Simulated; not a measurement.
**C3H4Al radical: an energy map over angle C2–Al3–C4 and change of the bonds Al3–C2, Al3–C4, all alike**

Aim: map the energy of C₃H₄Al, SMILES C#[C][Al][CH3], spin multiplicity 2 over two coordinates, and find its wells, ridges and stiffness.

Computed with an electronic-structure code. Level: UHF/def2-SVP.

## 1. Where the work starts

SMILES `C#[C][Al][CH3]`, 8 atoms, charge 0, spin multiplicity 2.

Atoms are counted from 1 here; the program's logs count them from 0.

Bond lengths: C1–C2 1.236 Å, C1–H5 1.083 Å, C2–Al3 1.930 Å, Al3–C4 1.978 Å, C4–H6 1.112 Å, C4–H7 1.112 Å, C4–H8 1.107 Å. Angles: C2–C1–H5 179.3°, C1–C2–Al3 174.1°, C2–Al3–C4 118.0°, Al3–C4–H6 108.9°, Al3–C4–H7 109.0°, Al3–C4–H8 114.2°, H6–C4–H7 107.2°, H6–C4–H8 108.6°, H7–C4–H8 108.7°.

Geometry (Å):

```
C     2.7001    0.0619    0.5348
C     1.5146   -0.2868    0.4910
Al   -0.2819   -0.9908    0.5303
C    -1.6992    0.0273   -0.4001
H     3.7359    0.3775    0.5665
H    -1.7563    1.0482    0.0369
H    -1.4185    0.1427   -1.4698
H    -2.7026   -0.4371   -0.3453
```

This geometry comes from a loose relaxation at PBE in a small basis, which is not shown.

## 2. Relaxing the molecule

The input, input.yaml:

```yaml
crystal:
  periodic: [false, false, false]
  atoms:
    - { symbol: C, position_ang: [2.700119, 0.061926, 0.534814] }
    - { symbol: C, position_ang: [1.514643, -0.286835, 0.490966] }
    - { symbol: Al, position_ang: [-0.281899, -0.990806, 0.530283] }
    - { symbol: C, position_ang: [-1.699208, 0.02729, -0.400114] }
    - { symbol: H, position_ang: [3.735921, 0.377488, 0.566538] }
    - { symbol: H, position_ang: [-1.756337, 1.048216, 0.036896] }
    - { symbol: H, position_ang: [-1.418538, 0.142738, -1.469837] }
    - { symbol: H, position_ang: [-2.702601, -0.437116, -0.345346] }
magnetization:
  spin_polarized: true
  initial_magnetization: 1
basis:
  gaussian: { orbitals: def2-SVP }
hamiltonian:
  xc: hf
output:
  forces: true
relax:
  f_tol: 0.003
  max_steps: 120
```

Started as:

```console
dft run input.yaml --threads 1 --pin off --max-ram 2560MiB --backend cpu --events-out ev --progress --plain --runs-dir out
```

Output:

```text
Warning: RAYON_NUM_THREADS=1 ignored (pool sized by the plan → 1); use --threads N
The last accepted step is kept in <dir> (removed where the run ends without a failure and the disk answers)
Engine: dft, aarch64-unknown-linux-gnu
Functional definition: HF
  exchange = exact_x
  correlation = 0
882 factors; integrals over basis functions are off by at most 3.4e-4 eV
mean field evaluation 1: about -9727.7157 eV, gradient 2.1e1 eV
mean field evaluation 2: about -9727.7193 eV, gradient 2.1e1 eV
mean field evaluation 4: about -9730.8966 eV, gradient 2.5e0 eV
mean field evaluation 8: about -9730.9838 eV, gradient 1.6e-1 eV
mean field evaluation 16: about -9724.4307 eV, gradient 1.7e1 eV
mean field evaluation 32: about -9730.9365 eV, gradient 4.2e-1 eV
mean field evaluation 64: about -9723.8583 eV, gradient 4.3e0 eV
mean field -9730.98502968 eV, -357.6071039420 hartree, gradient 1.1e-5 eV, S^2 0.789481; 1 other end points of the search recorded, 0 dependent functions left out
the calculation of the forces begins
reference -9730.98502968 eV, -357.6071039420 hartree; 18, 17 occupied and 62, 63 virtual orbitals, 882 factors
relax step   1: F+E_penalty+E_count = -9730.98502968 eV  Δ(F+E_penalty+E_count) = +0.000e0 eV  max|allowed force component| = 3.061e0 eV/Å  Δτ_max = 0.0000 Å  (158 SCF iters, accepted)
these checks for a lower state are left out or cut short: starts, cluster_reference, orbital_swaps, neighbouring_geometries, increment
882 factors; integrals over basis functions are off by at most 3.2e-4 eV
mean field -9731.05748051 eV, -357.6097664611 hartree, gradient 2.9e-6 eV, S^2 0.756312; 0 other end points of the search recorded, 0 dependent functions left out
the calculation of the forces begins
reference -9731.05748051 eV, -357.6097664611 hartree; 18, 17 occupied and 62, 63 virtual orbitals, 882 factors
relax step   2: F+E_penalty+E_count = -9731.05748051 eV  Δ(F+E_penalty+E_count) = -7.245e-2 eV  max|allowed force component| = 1.844e-1 eV/Å  Δτ_max = 0.0343 Å  (76 SCF iters, accepted)
these checks for a lower state are left out or cut short: starts, cluster_reference, orbital_swaps, neighbouring_geometries, increment
882 factors; integrals over basis functions are off by at most 3.2e-4 eV
mean field -9731.05900664 eV, -357.6098225454 hartree, gradient 2.9e-5 eV, S^2 0.756117; 0 other end points of the search recorded, 0 dependent functions left out
the calculation of the forces begins
reference -9731.05900664 eV, -357.6098225454 hartree; 18, 17 occupied and 62, 63 virtual orbitals, 882 factors
relax step   3: F+E_penalty+E_count = -9731.05900664 eV  Δ(F+E_penalty+E_count) = -1.526e-3 eV  max|allowed force component| = 4.221e-2 eV/Å  Δτ_max = 0.0064 Å  (45 SCF iters, accepted)
these checks for a lower state are left out or cut short: starts, cluster_reference, orbital_swaps, neighbouring_geometries, increment
882 factors; integrals over basis functions are off by at most 3.2e-4 eV
mean field evaluation 96: about -9731.0597 eV, gradient 2.0e-2 eV
mean field -9731.05973864 eV, -357.6098494459 hartree, gradient 2.6e-5 eV, S^2 0.755509; 0 other end points of the search recorded, 0 dependent functions left out
the calculation of the forces begins
reference -9731.05973864 eV, -357.6098494459 hartree; 18, 17 occupied and 62, 63 virtual orbitals, 882 factors
relax step   4: F+E_penalty+E_count = -9731.05973864 eV  Δ(F+E_penalty+E_count) = -7.320e-4 eV  max|allowed force component| = 5.620e-2 eV/Å  Δτ_max = 0.0207 Å  (42 SCF iters, accepted)
these checks for a lower state are left out or cut short: starts, cluster_reference, orbital_swaps, neighbouring_geometries, increment
882 factors; integrals over basis functions are off by at most 3.2e-4 eV
mean field -9731.05999945 eV, -357.6098590306 hartree, gradient 1.6e-5 eV, S^2 0.755259; 0 other end points of the search recorded, 0 dependent functions left out
the calculation of the forces begins
reference -9731.05999945 eV, -357.6098590306 hartree; 18, 17 occupied and 62, 63 virtual orbitals, 882 factors
relax step   5: F+E_penalty+E_count = -9731.05999945 eV  Δ(F+E_penalty+E_count) = -2.608e-4 eV  max|allowed force component| = 9.184e-3 eV/Å  Δτ_max = 0.0098 Å  (44 SCF iters, accepted)
these checks for a lower state are left out or cut short: starts, cluster_reference, orbital_swaps, neighbouring_geometries, increment
882 factors; integrals over basis functions are off by at most 3.2e-4 eV
mean field -9731.06003879 eV, -357.6098604760 hartree, gradient 2.6e-5 eV, S^2 0.755231; 0 other end points of the search recorded, 0 dependent functions left out
the calculation of the forces begins
reference -9731.06003879 eV, -357.6098604760 hartree; 18, 17 occupied and 62, 63 virtual orbitals, 882 factors
relax step   6: F+E_penalty+E_count = -9731.06003879 eV  Δ(F+E_penalty+E_count) = -3.933e-5 eV  max|allowed force component| = 3.479e-3 eV/Å  Δτ_max = 0.0056 Å  (46 SCF iters, accepted)
these checks for a lower state are left out or cut short: starts, cluster_reference, orbital_swaps, neighbouring_geometries, increment
882 factors; integrals over basis functions are off by at most 3.2e-4 eV
mean field -9731.06004529 eV, -357.6098607149 hartree, gradient 2.6e-5 eV, S^2 0.755191; 0 other end points of the search recorded, 0 dependent functions left out
the calculation of the forces begins
reference -9731.06004529 eV, -357.6098607149 hartree; 18, 17 occupied and 62, 63 virtual orbitals, 882 factors
relax step   7: F+E_penalty+E_count = -9731.06004529 eV  Δ(F+E_penalty+E_count) = -6.500e-6 eV  max|allowed force component| = 3.722e-3 eV/Å  Δτ_max = 0.0033 Å  (47 SCF iters, accepted)
these checks for a lower state are left out or cut short: starts, cluster_reference, orbital_swaps, neighbouring_geometries, increment
882 factors; integrals over basis functions are off by at most 3.2e-4 eV
mean field -9731.06004700 eV, -357.6098607777 hartree, gradient 2.5e-5 eV, S^2 0.755192; 0 other end points of the search recorded, 0 dependent functions left out
the calculation of the forces begins
reference -9731.06004700 eV, -357.6098607777 hartree; 18, 17 occupied and 62, 63 virtual orbitals, 882 factors
relax step   8: F+E_penalty+E_count = -9731.06004700 eV  Δ(F+E_penalty+E_count) = -1.709e-6 eV  max|allowed force component| = 3.981e-4 eV/Å  Δτ_max = 0.0005 Å  (32 SCF iters, accepted)
882 factors; integrals over basis functions are off by at most 3.2e-4 eV
mean field evaluation 128: about -9731.0600 eV, gradient 5.0e-3 eV
mean field evaluation 160: about -9730.5819 eV, gradient 2.7e0 eV
mean field -9731.06004700 eV, -357.6098607777 hartree, gradient 2.5e-5 eV, S^2 0.755192; 2 other end points of the search recorded, 0 dependent functions left out
the calculation of the forces begins
reference -9731.06004700 eV, -357.6098607777 hartree; 18, 17 occupied and 62, 63 virtual orbitals, 882 factors
Total energy: -9731.06004700 eV, -357.6098607777 hartree
Atom 0 at     2.668286     0.062096     0.528843 Å, force    -0.000170    -0.000179     0.000067 eV/Å
Atom 1 at     1.525947    -0.319786     0.512126 Å, force     0.000111     0.000048     0.000014 eV/Å
Atom 2 at    -0.286224    -1.009156     0.536071 Å, force     0.000398    -0.000116     0.000058 eV/Å
Atom 3 at    -1.677644     0.032733    -0.398686 Å, force    -0.000360     0.000073    -0.000048 eV/Å
Atom 4 at     3.678730     0.403339     0.541527 Å, force    -0.000082     0.000069    -0.000018 eV/Å
Atom 5 at    -1.735714     1.040914     0.026205 Å, force    -0.000093    -0.000006     0.000077 eV/Å
Atom 6 at    -1.409603     0.148277    -1.454663 Å, force    -0.000132    -0.000172    -0.000087 eV/Å
Atom 7 at    -2.671678    -0.415516    -0.347223 Å, force     0.000328     0.000284    -0.000062 eV/Å
Dipole moment:    -0.021142    -0.005270    -0.001442 e Å
```

It took 18 s on 1 thread of Arm Neoverse V2, shared host; peak memory 0.17 GiB.

The steps of the relaxation:

| step | energy from step 1 (eV) | largest force component (eV/Å) |
| --- | --- | --- |
| 1 | 0.0000 | 3.0608 |
| 2 | -0.0725 | 0.1844 |
| 3 | -0.0740 | 0.0422 |
| 4 | -0.0747 | 0.0562 |
| 5 | -0.0750 | 0.0092 |
| 6 | -0.0750 | 0.0035 |
| 7 | -0.0750 | 0.0037 |
| 8 | -0.0750 | 0.0004 |

Distances of close pairs at the start and the end, largest changes first:

| bond | before (Å) | after (Å) | change (Å) |
| --- | --- | --- | --- |
| C1–C2 | 1.236 | 1.205 | -0.032 |
| C1–H5 | 1.083 | 1.067 | -0.017 |
| C4–H6 | 1.112 | 1.096 | -0.016 |
| C4–H7 | 1.112 | 1.096 | -0.016 |
| C4–H8 | 1.107 | 1.092 | -0.015 |
| C2–Al3 | 1.930 | 1.939 | +0.009 |
| Al3–C4 | 1.978 | 1.974 | -0.004 |

## 3. Plan of the scan

First coordinate, angle C2–Al3–C4: 15 values from 72.7 to 162.7 °. Second coordinate, change of the bonds Al3–C2, Al3–C4, all alike: 15 values from −0.215 to 0.333 Å.

Nothing else is relaxed (all other coordinates rigid). Energies count from the relaxed molecule at the same level. Points are written as (first, second).

Of the runs on the grid, 3 are shown in the steps below; the others differ only in the two coordinates.

## 4. Point (117.7°, 0.020 Å)

The input, input.yaml:

```yaml
crystal:
  periodic: [false, false, false]
  atoms:
    - { symbol: C, position_ang: [2.686957, 0.069264, 0.528557] }
    - { symbol: C, position_ang: [1.544625, -0.31264, 0.511855] }
    - { symbol: Al, position_ang: [-0.286224, -1.009156, 0.536071] }
    - { symbol: C, position_ang: [-1.691713, 0.043322, -0.408171] }
    - { symbol: H, position_ang: [3.697394, 0.410527, 0.541227] }
    - { symbol: H, position_ang: [-1.749768, 1.051502, 0.016724] }
    - { symbol: H, position_ang: [-1.423657, 0.158865, -1.464144] }
    - { symbol: H, position_ang: [-2.685755, -0.404908, -0.356721] }
magnetization:
  spin_polarized: true
  initial_magnetization: 1
basis:
  gaussian: { orbitals: def2-SVP }
hamiltonian:
  xc: hf
output:
  forces: true
```

Started as:

```console
dft run input.yaml --threads 1 --pin off --max-ram 2560MiB --backend cpu --events-out ev --progress --plain --runs-dir out
```

Output:

```text
Warning: RAYON_NUM_THREADS=1 ignored (pool sized by the plan → 1); use --threads N
[... 4 set-up lines as earlier in the session ...]
805 factors; integrals over basis functions are off by at most 1.4e-3 eV
mean field evaluation 1: about -9727.6763 eV, gradient 2.2e1 eV
mean field evaluation 2: about -9727.6858 eV, gradient 2.2e1 eV
mean field evaluation 4: about -9730.9741 eV, gradient 2.3e0 eV
mean field evaluation 8: about -9731.0528 eV, gradient 1.7e-1 eV
mean field evaluation 16: about -9730.6351 eV, gradient 2.3e0 eV
mean field evaluation 32: about -9722.1282 eV, gradient 2.0e1 eV
mean field -9731.05381220 eV, -357.6096316533 hartree, gradient 1.5e-5 eV, S^2 0.754942; 0 other end points of the search recorded, 0 dependent functions left out
the calculation of the forces begins
reference -9731.05381220 eV, -357.6096316533 hartree; 18, 17 occupied and 62, 63 virtual orbitals, 805 factors
Total energy: -9731.05381220 eV, -357.6096316533 hartree
Atom 0 at     2.686957     0.069264     0.528557 Å, force    -0.012860    -0.004274    -0.000204 eV/Å
Atom 1 at     1.544625    -0.312640     0.511855 Å, force    -0.294764    -0.106311     0.000367 eV/Å
Atom 2 at    -0.286224    -1.009156     0.536071 Å, force     0.099213     0.251894    -0.131349 eV/Å
Atom 3 at    -1.691713     0.043322    -0.408171 Å, force     0.185319    -0.109571     0.107019 eV/Å
Atom 4 at     3.697394     0.410527     0.541227 Å, force    -0.001361    -0.000057    -0.000220 eV/Å
Atom 5 at    -1.749768     1.051502     0.016724 Å, force     0.007370    -0.008123     0.007228 eV/Å
Atom 6 at    -1.423657     0.158865    -1.464144 Å, force     0.007535    -0.008834     0.006175 eV/Å
Atom 7 at    -2.685755    -0.404908    -0.356721 Å, force     0.009548    -0.014724     0.010984 eV/Å
Dipole moment:    -0.035061    -0.017117     0.002721 e Å
```

Run time: 2.5 s. Hardware: 1 thread of Arm Neoverse V2, shared host; peak memory 0.14 GiB.

On the map this point reads 0.6 kJ/mol.

## 5. Grid point (72.7°, 0.215 Å)

The input, input.yaml:

```yaml
crystal:
  periodic: [false, false, false]
  atoms:
    - { symbol: C, position_ang: [2.257875, 1.065533, -0.169162] }
    - { symbol: C, position_ang: [1.322085, 0.344082, 0.065051] }
    - { symbol: Al, position_ang: [-0.286224, -1.009156, 0.536071] }
    - { symbol: C, position_ang: [-1.137792, 0.627179, -0.641848] }
    - { symbol: H, position_ang: [3.084098, 1.706727, -0.378518] }
    - { symbol: H, position_ang: [-0.962314, 1.581785, -0.133647] }
    - { symbol: H, position_ang: [-0.634699, 0.687532, -1.613207] }
    - { symbol: H, position_ang: [-2.21034, 0.529085, -0.819881] }
magnetization:
  spin_polarized: true
  initial_magnetization: 1
basis:
  gaussian: { orbitals: def2-SVP }
hamiltonian:
  xc: hf
output:
  forces: true
```

Started as:

```console
dft run input.yaml --threads 1 --pin off --max-ram 2560MiB --backend cpu --events-out ev --progress --plain --runs-dir out
```

Output:

```text
Warning: RAYON_NUM_THREADS=1 ignored (pool sized by the plan → 1); use --threads N
[... 4 set-up lines as earlier in the session ...]
804 factors; integrals over basis functions are off by at most 1.3e-3 eV
mean field evaluation 1: about -9725.0726 eV, gradient 2.4e1 eV
mean field evaluation 2: about -9725.0823 eV, gradient 2.4e1 eV
mean field evaluation 4: about -9729.1514 eV, gradient 2.8e0 eV
mean field evaluation 8: about -9729.2806 eV, gradient 2.7e-1 eV
mean field evaluation 16: about -9729.2880 eV, gradient 3.1e-5 eV
mean field evaluation 32: about -9729.2820 eV, gradient 1.5e-1 eV
mean field evaluation 64: about -9728.8380 eV, gradient 2.3e0 eV
mean field evaluation 96: about -9727.8457 eV, gradient 2.4e0 eV
mean field evaluation 128: about -9729.2880 eV, gradient 6.0e-5 eV
mean field -9729.28797098 eV, -357.5447381853 hartree, gradient 3.1e-5 eV, S^2 0.805720; 1 other end points of the search recorded, 0 dependent functions left out
the calculation of the forces begins
reference -9729.28797098 eV, -357.5447381853 hartree; 18, 17 occupied and 62, 63 virtual orbitals, 804 factors
Total energy: -9729.28797098 eV, -357.5447381853 hartree
Atom 0 at     2.257875     1.065533    -0.169162 Å, force     0.261574     0.269556    -0.106681 eV/Å
Atom 1 at     1.322085     0.344082     0.065051 Å, force     0.325741    -2.390731     1.523088 eV/Å
Atom 2 at    -0.286224    -1.009156     0.536071 Å, force     1.403533     3.543528    -1.844518 eV/Å
Atom 3 at    -1.137792     0.627179    -0.641848 Å, force    -2.097503    -0.572913    -0.111906 eV/Å
Atom 4 at     3.084098     1.706727    -0.378518 Å, force    -0.079673     0.053127    -0.049561 eV/Å
Atom 5 at    -0.962314     1.581785    -0.133647 Å, force     0.160633    -0.507479     0.336687 eV/Å
Atom 6 at    -0.634699     0.687532    -1.613207 Å, force     0.157151    -0.504849     0.346740 eV/Å
Atom 7 at    -2.210340     0.529085    -0.819881 Å, force    -0.131456     0.109761    -0.093849 eV/Å
Dipole moment:    -0.285893    -0.383885     0.170741 e Å
```

Wall time 4.3 s (1 thread of Arm Neoverse V2, shared host); peak memory 0.14 GiB.

That is 171 kJ/mol from the zero.

## 6. The run at (124.2°, −0.176 Å)

The input, input.yaml:

```yaml
crystal:
  periodic: [false, false, false]
  atoms:
    - { symbol: C, position_ang: [2.547087, -0.133482, 0.62112] }
    - { symbol: C, position_ang: [1.389028, -0.460763, 0.56786] }
    - { symbol: Al, position_ang: [-0.286224, -1.009156, 0.536071] }
    - { symbol: C, position_ang: [-1.620628, -0.130117, -0.287492] }
    - { symbol: H, position_ang: [3.571659, 0.15948, 0.666166] }
    - { symbol: H, position_ang: [-1.714222, 0.878805, 0.129221] }
    - { symbol: H, position_ang: [-1.388387, -0.013654, -1.351815] }
    - { symbol: H, position_ang: [-2.590504, -0.623977, -0.203103] }
magnetization:
  spin_polarized: true
  initial_magnetization: 1
basis:
  gaussian: { orbitals: def2-SVP }
hamiltonian:
  xc: hf
output:
  forces: true
```

Started as:

```console
dft run input.yaml --threads 1 --pin off --max-ram 2560MiB --backend cpu --events-out ev --progress --plain --runs-dir out
```

Output:

```text
Warning: RAYON_NUM_THREADS=1 ignored (pool sized by the plan → 1); use --threads N
[... 4 set-up lines as earlier in the session ...]
805 factors; integrals over basis functions are off by at most 1.3e-3 eV
mean field evaluation 1: about -9727.0020 eV, gradient 2.3e1 eV
mean field evaluation 2: about -9727.0124 eV, gradient 2.3e1 eV
mean field evaluation 4: about -9730.3284 eV, gradient 2.6e0 eV
mean field evaluation 8: about -9730.4123 eV, gradient 1.6e-1 eV
mean field evaluation 16: about -9729.9273 eV, gradient 2.6e0 eV
mean field evaluation 32: about -9730.4104 eV, gradient 1.3e-1 eV
mean field evaluation 64: about -9728.3532 eV, gradient 4.0e-1 eV
mean field -9730.41484980 eV, -357.5861502181 hartree, gradient 2.2e-5 eV, S^2 0.768274; 2 other end points of the search recorded, 0 dependent functions left out
the calculation of the forces begins
reference -9730.41484980 eV, -357.5861502181 hartree; 18, 17 occupied and 62, 63 virtual orbitals, 805 factors
Total energy: -9730.41484980 eV, -357.5861502181 hartree
Atom 0 at     2.547087    -0.133482     0.621120 Å, force     0.228614     0.052926     0.017598 eV/Å
Atom 1 at     1.389028    -0.460763     0.567860 Å, force     3.835626     1.434853    -0.035893 eV/Å
Atom 2 at    -0.286224    -1.009156     0.536071 Å, force    -1.325483    -3.431925     1.793848 eV/Å
Atom 3 at    -1.620628    -0.130117    -0.287492 Å, force    -2.551557     1.711868    -1.594839 eV/Å
Atom 4 at     3.571659     0.159480     0.666166 Å, force     0.018435    -0.012965     0.011908 eV/Å
Atom 5 at    -1.714222     0.878805     0.129221 Å, force    -0.089510     0.069533    -0.073390 eV/Å
Atom 6 at    -1.388387    -0.013654    -1.351815 Å, force    -0.093720     0.079989    -0.056845 eV/Å
Atom 7 at    -2.590504    -0.623977    -0.203103 Å, force    -0.022404     0.095721    -0.062389 eV/Å
Dipole moment:     0.097352     0.149143    -0.069387 e Å
```

It took 3.1 s on 1 thread of Arm Neoverse V2, shared host; peak memory 0.14 GiB.

Energy on the map's scale: 62 kJ/mol.

(Continued in part 2 of 2.)
